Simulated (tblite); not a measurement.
# C2H6O2 (SMILES COCO): GFN2-xTB

What is the electronic atomisation energy of C2H6O2 at GFN2-xTB? Input form: a Python script.

The results are computed with tblite 0.8.0.

15 further runs of the same task are left out: 15 set aside as unsound or not needed.

## (1) The system as given

C2H6O2: 10 atoms, total charge 0, spin state singlet. As SMILES, `COCO`. The shape is that of a GFN2-xTB optimisation. This is one conformer, not always the lowest.

Bond lengths: C1–O2 1.404 Å, O2–C3 1.404 Å, C3–O4 1.379 Å, C1–H5 1.097 Å, C1–H6 1.087 Å, C1–H7 1.096 Å, C3–H8 1.102 Å, C3–H9 1.113 Å, O4–H10 0.965 Å. Some angles: C1–O2–C3 113.5°, O2–C3–O4 109.4°, O2–C1–H5 111.1°, O2–C1–H6 106.4°, O2–C1–H7 111.2°, O2–C3–H8 111.1°, O2–C3–H9 109.3°, O4–C3–H8 107.1°, O4–C3–H9 111.5°, C3–O4–H10 108.0°.

## (2) Energy and forces at GFN2-xTB

Contents of job.py:

```python
import json
import numpy as np
from tblite.interface import Calculator

symbols = ["C", "O", "C", "O", "H", "H", "H", "H", "H", "H"]
numbers = np.array([6, 8, 6, 8, 1, 1, 1, 1, 1, 1])
positions = np.array([  # bohr
    [-0.138271, 2.479094, -0.995621],
    [-0.773635, 0.636705, 0.803757],
    [0.463720, -1.679589, 0.428382],
    [-0.103784, -3.291128, 2.395285],
    [-0.625613, 1.850042, -2.910254],
    [-1.227434, 4.155432, -0.520053],
    [1.884322, 2.920666, -0.933109],
    [2.530589, -1.431959, 0.416269],
    [-0.120470, -2.487106, -1.424079],
    [-1.889424, -3.152139, 2.739423],
])

calc = Calculator("GFN2-xTB", numbers, positions, charge=0, uhf=0)
calc.set("accuracy", 0.1)
calc.add("spin-polarization", 1.0)
wfn = calc.singlepoint()

print(f"Total energy: {wfn.get('energy') * 2625.4996:.8f} kJ/mol")
eps = np.atleast_2d(wfn.get("orbital-energies")) * 27.211386
occ = np.atleast_2d(wfn.get("orbital-occupations"))
filled = occ.sum(axis=0) if eps.shape[0] == 1 else occ[0]
homo = np.nonzero(filled > 0.5)[0].max()
print(f"HOMO {eps[0, homo]:.4f} eV")
if homo + 1 < eps.shape[1]:
    print(f"LUMO {eps[0, homo + 1]:.4f} eV, gap {eps[0, homo + 1] - eps[0, homo]:.4f} eV")
mu = wfn.get("dipole") * 2.541746
print(f"|mu|: {np.linalg.norm(mu):.4f} D, components " + " ".join(f"{c:.4f}" for c in mu))
q = wfn.get("charges")
g = wfn.get("gradient")
print("atom     charge      dE/dx        dE/dy        dE/dz   (Eh/bohr)")
for i, s in enumerate(symbols):
    print(f"{s:<2}{i + 1:<3} {q[i]:9.4f} {g[i, 0]:12.7f} {g[i, 1]:12.7f} {g[i, 2]:12.7f}")
print(f"gradient norm {np.linalg.norm(g):.6f} Eh/bohr")
out = {k: np.asarray(wfn.get(k)).tolist() for k in ("energy", "gradient", "charges", "dipole", "orbital-energies", "orbital-occupations")}
out.update(symbols=symbols, positions=(positions * 0.529177210903).tolist())
json.dump(out, open("results.json", "w"))
```

Started as:

```
$ python job.py
```

Output:

```text
------------------------------------------------------------
  cycle        total energy    energy error   density error
------------------------------------------------------------
      1     -15.35317967503  -1.5472559E+01   1.5362125E-01
      2     -15.44676242954  -9.3582755E-02   6.5679265E-02
      3     -15.45372900291  -6.9665734E-03   2.0210973E-02
      4     -15.45391808168  -1.8907877E-04   7.9847001E-03
      5     -15.45400316466  -8.5082980E-05   1.3461104E-03
      6     -15.45401097646  -7.8118074E-06   7.2616964E-04
      7     -15.45401145103  -4.7456110E-07   1.2296104E-04
      8     -15.45401149258  -4.1558071E-08   3.9848621E-05
      9     -15.45401149507  -2.4827926E-09   1.3080396E-05
     10     -15.45401149652  -1.4569164E-09   5.5390941E-06
     11     -15.45401149673  -2.0722801E-10   1.6529438E-06
------------------------------------------------------------

 total:                                   0.005 sec
Total energy: -40574.50100306 kJ/mol
HOMO -11.1278 eV
LUMO 0.9262 eV, gap 12.0540 eV
|mu|: 2.1162 D, components -0.5003 0.9025 -1.8476
atom     charge      dE/dx        dE/dy        dE/dz   (Eh/bohr)
C 1      0.0381    0.0000460    0.0000726    0.0000477
O 2     -0.3276   -0.0000172    0.0000454   -0.0000638
C 3      0.2258   -0.0000419   -0.0002399    0.0003969
O 4     -0.4219    0.0001357    0.0001832   -0.0000998
H 5      0.0312   -0.0000011   -0.0000297   -0.0000249
H 6      0.0673    0.0000253   -0.0000236    0.0000259
H 7      0.0347   -0.0000806   -0.0000293    0.0000079
H 8      0.0351    0.0000202    0.0000163   -0.0000566
H 9      0.0029   -0.0000419   -0.0000218   -0.0001553
H 10     0.3142   -0.0000446    0.0000268   -0.0000779
gradient norm 0.000587 Eh/bohr
```

Wall time 0.19 s (1 thread of Intel Xeon at 2.70GHz, shared host).

## (3) The C atom: a single-point energy at GFN2-xTB

Contents of run.py:

```python
import json
import numpy as np
from tblite.interface import Calculator
from tblite.interface import symbols_to_numbers

geometry = """
C      0.000000     0.000000     0.000000
"""
lines = [l.split() for l in geometry.strip().splitlines()]
symbols = [l[0] for l in lines]
numbers = np.array(symbols_to_numbers(symbols))
positions = np.array([l[1:4] for l in lines], float) / 0.52917721

calc = Calculator("GFN2-xTB", numbers, positions, charge=0, uhf=2)
calc.set("verbosity", 0)
calc.set("accuracy", 0.1)
calc.add("spin-polarization", 1.0)
wfn = calc.singlepoint()

print(f"Energy: {wfn.get('energy') * 27.211386:.8f} eV")
eps = np.atleast_2d(wfn.get("orbital-energies")) * 27.211386
occ = np.atleast_2d(wfn.get("orbital-occupations"))
filled = occ.sum(axis=0) if eps.shape[0] == 1 else occ[0]
homo = np.nonzero(filled > 0.5)[0].max()
print(f"HOMO {eps[0, homo]:.4f} eV")
if homo + 1 < eps.shape[1]:
    print(f"LUMO {eps[0, homo + 1]:.4f} eV, gap {eps[0, homo + 1] - eps[0, homo]:.4f} eV")
mu = wfn.get("dipole") * 2.541746
print(f"dipole: {np.linalg.norm(mu):.4f} D, components " + " ".join(f"{c:.4f}" for c in mu))
q = wfn.get("charges")
print("Charges:", " ".join(f"{s}{i + 1}={c:+.4f}" for i, (s, c) in enumerate(zip(symbols, q))))
out = {k: np.asarray(wfn.get(k)).tolist() for k in ("energy", "gradient", "charges", "dipole", "orbital-energies", "orbital-occupations")}
out.update(symbols=symbols, positions=(positions * 0.529177210903).tolist())
json.dump(out, open("results.json", "w"))
```

Run the same way, it converges to -1.83865 Eh (log not shown).

## (4) The H atom: a single-point energy at GFN2-xTB

Contents of run.py:

```python
import json
import numpy as np
from tblite.interface import Calculator

symbols = ["H"]
numbers = np.array([1])
positions = np.array([
    [0.000000, 0.000000, 0.000000],
]) / 0.5291772  # angstrom to bohr

tb = Calculator("GFN2-xTB", numbers, positions, charge=0, uhf=1)
tb.set("verbosity", 0)
tb.set("accuracy", 0.1)
tb.add("spin-polarization", 1.0)
result = tb.singlepoint()

print(f"Energy: {result.get('energy') * 2625.4996:.8f} kJ/mol")
eps = np.atleast_2d(result.get("orbital-energies")) * 27.211386
occ = np.atleast_2d(result.get("orbital-occupations"))
filled = occ.sum(axis=0) if eps.shape[0] == 1 else occ[0]
homo = np.nonzero(filled > 0.5)[0].max()
print(f"HOMO {eps[0, homo]:.4f} eV")
if homo + 1 < eps.shape[1]:
    print(f"LUMO {eps[0, homo + 1]:.4f} eV, gap {eps[0, homo + 1] - eps[0, homo]:.4f} eV")
mu = result.get("dipole") * 2.541746
print(f"|mu|: {np.linalg.norm(mu):.4f} D, components " + " ".join(f"{c:.4f}" for c in mu))
q = result.get("charges")
print("Charges:", " ".join(f"{s}{i + 1}={c:+.4f}" for i, (s, c) in enumerate(zip(symbols, q))))
out = {k: np.asarray(result.get(k)).tolist() for k in ("energy", "gradient", "charges", "dipole", "orbital-energies", "orbital-occupations")}
out.update(symbols=symbols, positions=(positions * 0.529177210903).tolist())
json.dump(out, open("results.json", "w"))
```

Run the same way, it converges to -0.42930 Eh (log not shown).

## (5) The O atom: a single-point energy at GFN2-xTB

Contents of script.py:

```python
import json
import numpy as np
from tblite.interface import Calculator
from tblite.interface import symbols_to_numbers

geometry = """
O      0.000000     0.000000     0.000000
"""
lines = [l.split() for l in geometry.strip().splitlines()]
symbols = [l[0] for l in lines]
numbers = np.array(symbols_to_numbers(symbols))
positions = np.array([l[1:4] for l in lines], float) / 0.5291772

tb = Calculator("GFN2-xTB", numbers, positions, charge=0, uhf=2)
tb.set("verbosity", 0)
tb.set("accuracy", 0.1)
tb.add("spin-polarization", 1.0)
wfn = tb.singlepoint()

print(f"E(total): {wfn.get('energy'):.8f} Eh")
eps = np.atleast_2d(wfn.get("orbital-energies")) * 27.211386
occ = np.atleast_2d(wfn.get("orbital-occupations"))
filled = occ.sum(axis=0) if eps.shape[0] == 1 else occ[0]
homo = np.nonzero(filled > 0.5)[0].max()
print("  MO   occupation   energy/eV")
for i in range(max(0, homo - 4), min(eps.shape[1], homo + 5)):
    print(f"{i + 1:4d} {filled[i]:10.4f} {eps[0, i]:12.4f}")
mu = wfn.get("dipole") * 2.541746
print(f"dipole: {np.linalg.norm(mu):.4f} D, components " + " ".join(f"{c:.4f}" for c in mu))
q = wfn.get("charges")
print("Charges:", " ".join(f"{s}{i + 1}={c:+.4f}" for i, (s, c) in enumerate(zip(symbols, q))))
out = {k: np.asarray(wfn.get(k)).tolist() for k in ("energy", "gradient", "charges", "dipole", "orbital-energies", "orbital-occupations")}
out.update(symbols=symbols, positions=(positions * 0.529177210903).tolist())
json.dump(out, open("results.json", "w"))
```

Run the same way, it converges to -3.82331 Eh (log not shown).

## (6) Results

At GFN2-xTB:

```
                                     quantity         value
                       molecule: total energy  -15.45401 Eh
                      molecule: dipole moment        2.12 D
                        molecule: HOMO energy     -11.13 eV
                        molecule: LUMO energy       0.93 eV
                      molecule: HOMO–LUMO gap      12.05 eV
           molecule: largest force on an atom    0.024 eV/Å
                         C atom: total energy   -1.83865 Eh
                        C atom: dipole moment        0.00 D
C atom: HOMO energy (as the program lists it)     -14.11 eV
             C atom: largest force on an atom    0.000 eV/Å
                         H atom: total energy   -0.42930 Eh
                        H atom: dipole moment        0.00 D
H atom: HOMO energy (as the program lists it)     -12.66 eV
             H atom: largest force on an atom    0.000 eV/Å
                         O atom: total energy   -3.82331 Eh
                        O atom: dipole moment        0.00 D
O atom: HOMO energy (as the program lists it)     -17.02 eV
             O atom: largest force on an atom    0.000 eV/Å
                electronic atomisation energy     42.296 eV
```

In words: Taking the molecule apart into free atoms costs 42.30 eV (975 kcal/mol), before zero-point energy and without spin-orbit coupling. Tight-binding and semi-empirical models aren't fitted to free atoms, so this value can be far from the true one. Mulliken charges (molecule) run from -0.42 on O4 to +0.31 on H10.
